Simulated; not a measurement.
# FeIr: one candidate of a structure search, part 2 of 2

Aim: relax a trial structure of FeIr and see where it ends.

DFT PBE, scalar-relativistic, plane waves, PAW.

## (4) Relaxation on the finer mesh

The end of the coarse run is made exact in the group found at a tolerance of 0.06 Å and reduced to its primitive cell.

Input file input.yaml:

```yaml
crystal:
  lattice:
    - [0.0, 2.4860973612, 2.4860973612]
    - [2.4860973612, 0.0, 2.4860973612]
    - [2.4860973612, 2.4860973612, 0.0]
  atoms:
    - { symbol: Fe, position: [0.0, 0.0, 0.0], spin: 3.07 }
    - { symbol: Ir, position: [0.5, 0.5, 0.5], spin: 0.5 }
basis:
  ecutwfc: 420
kpoints:
  mp_grid: { grid: [20, 20, 20] }
hamiltonian:
  xc: pbe
scf:
  occupations: { method: gaussian, width: 0.1 }
output:
  forces: true
  stress: true
  eigenvalues: true
  populations: true
magnetization:
  spin_polarized: true
relax:
  adjacent_minimum: "off"
  f_tol: 0.01
  max_steps: 80
  cell: { stress_tol: 0.05 }
```

On the command line:

```sh
> dft run input.yaml --threads 1 --pin off --max-ram 2560MiB --backend cpu --events-out ev --progress --plain --runs-dir out
```

Output (excerpt; [...] marks lines left out):

```text
Warning: RAYON_NUM_THREADS=1 ignored (pool sized by the plan → 1); use --threads N
[...]
Pseudopotentials: kind: paw
Pseudopotential: Fe, paw, valence charge 16, recommended cutoff 420 eV (normal), Fe.paw
Pseudopotential: Ir, paw, valence charge 17, recommended cutoff 420 eV (normal), Ir.paw
Functional definition: PBE
[...]
Crystal: 2 atoms, lattice volume = 30.732 Å³
Basis set: ecut = 420 eV, 609 PW (Γ), exchange–correlation on 48×48×48 points (8 copies of the dense FFT grid, shifted against one another)
Bands: 23, of which v1, the nominal top of the filled ones, is band 17 counted from 1 (16 counted from 0)
Symmetry: 48 space group operations
Space group: Fm-3m (ITA 225), of the structure as read, at distance tolerance 3.1e-5 Å
Magnetic group: BNS 225.116 (UNI 1618), of the structure as read, at distance tolerance 3.1e-5 Å
k-points: 256 of 8000
[...]
Starting moments: Σ|m| = 3.57 μB on 2 of 2 sites
[...]
        0.025513       0.000000       0.000000
        0.000000       0.025513       0.000000
        0.000000       0.000000       0.025513
  P = ⅓ Tr σ = 0.0255 GPa (0.255 kbar)
--- Band table (eV; the first three rows and the last of 512) ---
[... band rows left out ...]
[...]
--- Relaxed structure (2 steps of the walk, 2 accepted, 1 SCFs on fresh bases) ---
  F+E_penalty+E_count = -16414.30772595 eV   max|allowed force component| = 1.841e-29 eV/Å   (the final SCF, on the basis selected at the relaxed cell)
  cell:  # Å, volume = 30.7045 Å³
    - [-3.821529024671693e-35, 2.4853673039639226, 2.4853673039639226]
    - [2.4853673039639226, -1.5923037602798716e-35, 2.4853673039639226]
    - [2.4853673039639226, 2.4853673039639226, -2.8661467685037693e-35]
  atoms:
    - { symbol: Fe, position: [4.0978353728709514e-38, -2.521744844843663e-38, -5.67392590089824e-38] }
    - { symbol: Ir, position: [0.5, 0.5, 0.5] }
--- Löwdin populations: 2 sites ---
  site symbol       q [e]    m [muB]
     0     Fe     15.5981     2.7983
     1     Ir     17.0820     0.5930
  spilling = 0.009694 (of n_electrons = 33.000000)
```

Wall time 53 s (1 thread of AMD EPYC 7B13 (Zen 3), shared host); peak memory 0.64 GiB.

Step by step:

```
step  energy from step 1 (eV/cell)  largest force component (eV/Å)  pressure (GPa)  volume (Å³)
   1                        0.0000                          0.0000           -0.13        30.73
   2                        0.0000                          0.0000            0.02        30.70
   3                        0.0000                          0.0000            0.03        30.70
```

Step 1 is the start. Step 3 repeats the geometry before it on a plane-wave basis chosen anew for that cell, so its energy need not be comparable with the rows above.

Lengths and angles in the start's conventional setting:

|  | before | after | change |
| --- | --- | --- | --- |
| a (Å) | 4.972 | 4.971 | 0.0 % |
| b (Å) | 4.972 | 4.971 | 0.0 % |
| c (Å) | 4.972 | 4.971 | 0.0 % |
| volume (Å³/atom) | 15.37 | 15.35 | -0.1 % |
| shortest distance (Å) | 2.486 | 2.485 | 0.0 % |
| space group (0.01 Å) | Fm-3m | Fm-3m | same |

The run keeps the 48 symmetry operations of the start, so it could not have lowered the symmetry.

Site by site:

```csv
atom,moment in the atom's sphere (μB),Löwdin electrons
Fe1,2.78,15.60
Ir2,0.48,17.08
```

The Löwdin counts miss 0.32 of the 33 electrons, which the atomic orbitals do not span, so they are no charges.

## (5) Changing settings: n_extra_bands 16, dr2_threshold 1.0e-09

Input file input.yaml:

```yaml
crystal:
  lattice:
    - [0.0, 2.485367304, 2.485367304]
    - [2.485367304, 0.0, 2.485367304]
    - [2.485367304, 2.485367304, 0.0]
  atoms:
    - { symbol: Fe, position: [0.0, 0.0, 0.0], spin: 3.07 }
    - { symbol: Ir, position: [0.5, 0.5, 0.5], spin: 0.5 }
basis:
  ecutwfc: 420
kpoints:
  mp_grid: { grid: [20, 20, 20] }
hamiltonian:
  xc: pbe
scf:
  occupations: { method: gaussian, width: 0.1 }
  n_extra_bands: 16
  convergence: { dr2_threshold: 1.0e-09 }
output:
  forces: true
  eigenvalues: true
  stress: true
magnetization:
  spin_polarized: true
```

On the command line:

```sh
> dft run input.yaml --threads 1 --pin off --max-ram 2560MiB --backend cpu --events-out ev --progress --plain --runs-dir out
```

Output (excerpt; [...] marks lines left out):

```text
Warning: output.stress: scf.convergence.dr2_threshold = 1e-9 eV is looser than the 2e-10 eV advised for a printed stress (1e-10 eV for each atom of the cell: 2). What an SCF threshold leaves in a stress goes as its square root, and in the free energy as the threshold itself, and one [...]
Warning: RAYON_NUM_THREADS=1 ignored (pool sized by the plan → 1); use --threads N
scf.n_extra_bands = 16 over 17 filled bands (N_el = 33.0): the run solves 33 bands
[...]
Pseudopotentials: kind: paw
Pseudopotential: Fe, paw, valence charge 16, recommended cutoff 420 eV (normal), Fe.paw
Pseudopotential: Ir, paw, valence charge 17, recommended cutoff 420 eV (normal), Ir.paw
Functional definition: PBE
[...]
Crystal: 2 atoms, lattice volume = 30.704 Å³
Basis set: ecut = 420 eV, 609 PW (Γ), exchange–correlation on 48×48×48 points (8 copies of the dense FFT grid, shifted against one another)
Bands: 33, of which v1, the nominal top of the filled ones, is band 17 counted from 1 (16 counted from 0)
Symmetry: 48 space group operations
[...]
SCF iter  13: F=-16414.307726 eV  HF=-16414.307726 eV  |F-HF|=7.28e-12  |Δ(HF+E_count)|=  7.28e-12  Δρ=9.81e-8 (↑3.22e-8 ↓9.81e-8)  dr2=3.34e-12  dr2_m=6.75e-13  M=3.381 μB ∫|m|=3.414 μB  ethr=1.00e-12  ⟨swp⟩=6.3  Hψ=85305  notcnv=0
[...]
SCF converged after 13 iterations
Magnetization: 3.3814 μB (18.1907 up, 14.8093 down)
Absolute magnetization: 3.4141 μB (∫|ρ↑−ρ↓|, with the PAW one-centre terms)
Spin contamination: 0.0491 ħ² per cell (⟨S²⟩ above its minimum at these occupations)
Per-site moments (μB) at R_I (Å): [(2.7759379481484188, 1.0252140129), (0.48389759883081024, 1.0252140129)]
Free energy (F): -16414.307726 eV
[...]
E sigma→0 (E₀):  -16414.303767 eV
Entropy (-TS):   -0.007918 eV (-3.959 meV/atom)
Fermi energy:    17.842968 eV
[...]
--- Forces (eV/Å), atoms counted from 1 ---
  atom   1  Fe    -0.00000000    -0.00000000     0.00000000
  atom   2  Ir     0.00000000    -0.00000000    -0.00000000
[...]
--- Stress (GPa, compression-positive) ---
        0.025506      -0.000000       0.000000
        0.000000       0.025506       0.000000
       -0.000000      -0.000000       0.025506
  P = ⅓ Tr σ = 0.0255 GPa (0.255 kbar)
--- Band table (eV; the first three rows and the last of 512) ---
[...]
```

It took 28 s on 1 thread of AMD EPYC 7B13 (Zen 3), shared host; peak memory 0.71 GiB.

| run | ending | energy change | pressure (GPa) | gap (eV) | abs. moment (μB) | force (eV/Å) | cycles | time |
| --- | --- | --- | --- | --- | --- | --- | --- | --- |
| step 4 | converged | 0 | 0.0 | 0.00 | 3.41 | 0.00 | - | 53 s |
| variant | converged | 0.0 meV/atom | 0.0 | 0.00 | 3.41 | 0.00 | 13 | 28 s |

The changed band count and convergence setting doesn't alter the result here (within 0.5 meV/atom).

## (6) Summary of results

The summary covers parts 1 to 2. Changes of volume or cell count from the first structure of part 1.

| quantity | value |
| --- | --- |
| symmetry at the end (tolerance 0.05 Å) | space group Fm-3m (No. 225) |
| conventional cell | a = 4.971 Å, b = 4.971 Å, c = 4.971 Å, α = 90.00°, β = 90.00°, γ = 90.00° |
| volume | 15.35 Å³/atom |
| energy over the elements | +0.75 eV/atom |
| gap on the mesh | none (metal) |
| total moment | 3.38 μB/cell |

In words: The space group Fm-3m (No. 225) is kept, and the volume per atom grows by 48.5 % from the first guess. With a positive formation energy it can't be a ground state. No finished test with a distortion of lower symmetry is shown, so the end may be a saddle point. The runs treat Ir without spin-orbit coupling. Other magnetic orders were not searched.
